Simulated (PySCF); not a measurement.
# One shape, several levels: doublet CH6Ge+

We compute a comparison of 4 runs (UHF/STO-3G, UHF/3-21G, UB3LYP/6-31G*, USCS-MP2/def2-SVPD) of doublet CH6Ge+. Input form: a Python script.

Program for the calculation: PySCF 2.14.0.

1 further run of the same task is left out (set aside as unsound or not needed).

### 1 The system as given

CH6Ge+: 8 atoms, total charge +1, spin state doublet. As SMILES of the parent species, `[CH3][GeH3]`. The shape is that of a PBE0-D4/def2-TZVP optimisation. That shape belongs to the parent species and isn't relaxed for this state.

Bond lengths: C1–Ge2 1.953 Å, C1–H3 1.090 Å, C1–H4 1.090 Å, C1–H5 1.091 Å, Ge2–H6 1.539 Å, Ge2–H7 1.539 Å, Ge2–H8 1.539 Å. Some angles: C1–Ge2–H6 110.4°, C1–Ge2–H7 110.4°, C1–Ge2–H8 110.4°, Ge2–C1–H3 110.3°, Ge2–C1–H4 110.3°, Ge2–C1–H5 110.3°, H6–Ge2–H7 108.5°, H6–Ge2–H8 108.5°, H7–Ge2–H8 108.5°, H3–C1–H4 108.6°.

### 2 The energy at UHF/STO-3G (run 1)

calc.py reads:

```python
from pyscf import gto, scf

molecule = gto.Mole()
molecule.atom = [
    ('C', (-0.310900, 0.190300, -0.971400)),
    ('Ge', (0.296900, -0.181900, 0.846700)),
    ('H', (-1.380100, 0.404200, -0.976500)),
    ('H', (0.218800, 1.052200, -1.378400)),
    ('H', (-0.124600, -0.669400, -1.616000)),
    ('H', (0.030700, 1.028200, 1.760100)),
    ('H', (1.807100, -0.479600, 0.857700)),
    ('H', (-0.445700, -1.401200, 1.422100)),
]
molecule.spin = 1
molecule.max_memory = 1860
molecule.basis = 'sto-3g'
molecule.charge = 1
molecule.verbose = 3
molecule.build()

calc0 = scf.UHF(molecule)
calc0.conv_tol = 1e-10
calc0.kernel()
if not calc0.converged:
    calc0 = calc0.newton().run(calc0.mo_coeff, calc0.mo_occ)

etot = calc0.e_tot
print('Final energy', etot)
```

Launch:

```sh
OMP_NUM_THREADS=1 python calc.py
```

Standard output:

```text
converged SCF energy = -2092.32469981197  <S^2> = 0.75730166  2S+1 = 2.0072884
Final energy -2092.3246998119694
```

It took 0.74 s on 1 thread of Arm Neoverse V1, shared host; peak memory 0.1 GiB.

### 3 A single-point energy at UHF/3-21G (run 2)

input.py reads:

```python
from pyscf import gto

mol = gto.M(
    atom=[
    ('C', (-0.310900, 0.190300, -0.971400)),
    ('Ge', (0.296900, -0.181900, 0.846700)),
    ('H', (-1.380100, 0.404200, -0.976500)),
    ('H', (0.218800, 1.052200, -1.378400)),
    ('H', (-0.124600, -0.669400, -1.616000)),
    ('H', (0.030700, 1.028200, 1.760100)),
    ('H', (1.807100, -0.479600, 0.857700)),
    ('H', (-0.445700, -1.401200, 1.422100)),
],
    spin=1,
    max_memory=1860,
    verbose=3,
    charge=1,
    basis='3-21g',
)

myscf = mol.UHF()
myscf.conv_tol = 1e-10
myscf.kernel()
if not myscf.converged:
    myscf = myscf.newton().run(myscf.mo_coeff, myscf.mo_occ)

energy = myscf.e_tot
print('E(%s) = %.9f' % ('HF', energy))
```

Launch:

```sh
OMP_NUM_THREADS=1 python input.py
```

Standard output:

```text
converged SCF energy = -2106.07431518544  <S^2> = 0.75717016  2S+1 = 2.0071574
E(HF) = -2106.074315185
```

It took 0.96 s on 1 thread of Arm Neoverse V1, shared host; peak memory 0.12 GiB.

Run 3 isn't shown in full; the table further down has it.

### 4 The energy at USCS-MP2/def2-SVPD (run 4)

calc.py reads:

```python
from pyscf import gto, mp

molecule = gto.Mole()
molecule.atom = '''
C     -0.587516     0.359615    -1.835680
Ge     0.561060    -0.343741     1.600031
H     -2.608011     0.763827    -1.845318
H      0.413472     1.988370    -2.604798
H     -0.235460    -1.264983    -3.053797
H      0.058015     1.943016     3.326107
H      3.414924    -0.906313     1.620818
H     -0.842251    -2.647884     2.687380
'''
molecule.basis = 'def2-svpd'
molecule.unit = 'bohr'
molecule.verbose = 3
molecule.max_memory = 1860
molecule.charge = 1
molecule.spin = 1
molecule.build()

mf = molecule.UHF()
mf.conv_tol = 1e-10
mf.kernel()
if not mf.converged:
    mf = mf.newton().run(mf.mo_coeff, mf.mo_occ)

pt = mp.MP2(mf, frozen=10).run()
energy = mf.e_tot + 1.2 * pt.e_corr_os + pt.e_corr_ss / 3
print(f'total energy: {energy:.8f} hartree')
```

Launch:

```sh
OMP_NUM_THREADS=1 python calc.py
```

Standard output:

```text
converged SCF energy = -2116.04762347685  <S^2> = 0.75976205  2S+1 = 2.0097383
E(UMP2) = -2116.41644857602  E_corr = -0.368825099166776
E(SCS-UMP2) = -2116.41228071414  E_corr = -0.364657237294346
total energy: -2116.41228071 hartree
```

It took 5.7 s on 1 thread of Arm Neoverse V1, shared host; peak memory 0.3 GiB.

### 5 Overview of the runs

| run | level | integration grid | frozen core orbitals | energy (Eh) | HOMO energy (eV) | LUMO energy (eV) | ⟨S²⟩ | wall time |
| --- | --- | --- | --- | --- | --- | --- | --- | --- |
| 1 | UHF/STO-3G | – | – | -2092.324700 | -17.67 | -8.26 | 0.757 | 0.74 s |
| 2 | UHF/3-21G | – | – | -2106.074315 | -18.34 | -9.37 | 0.757 | 0.96 s |
| 3 | UB3LYP/6-31G* (spherical functions) | 5 | – | -2118.060436 | -15.24 | -13.75 | 0.753 | 39 s |
| 4 | USCS-MP2/def2-SVPD | – | 10 | -2116.412281 | -18.37 | -9.03 | 0.760 | 5.7 s |

### 6 Results

```
                                                         quantity           value
                                              run 4: total energy  -2116.41228 Eh
run 4: HOMO energy (Hartree–Fock orbitals) (highest over α and β)       -18.37 eV
 run 4: LUMO energy (Hartree–Fock orbitals) (lowest over α and β)        -9.03 eV
              run 4: correlation energy (10 core orbitals frozen)      -364.7 mEh
                         run 4: ⟨S²⟩ of the reference determinant           0.760
```

In run 1 the basis is minimal, so the values are rough. All runs together took 47 s, the longest 39 s.
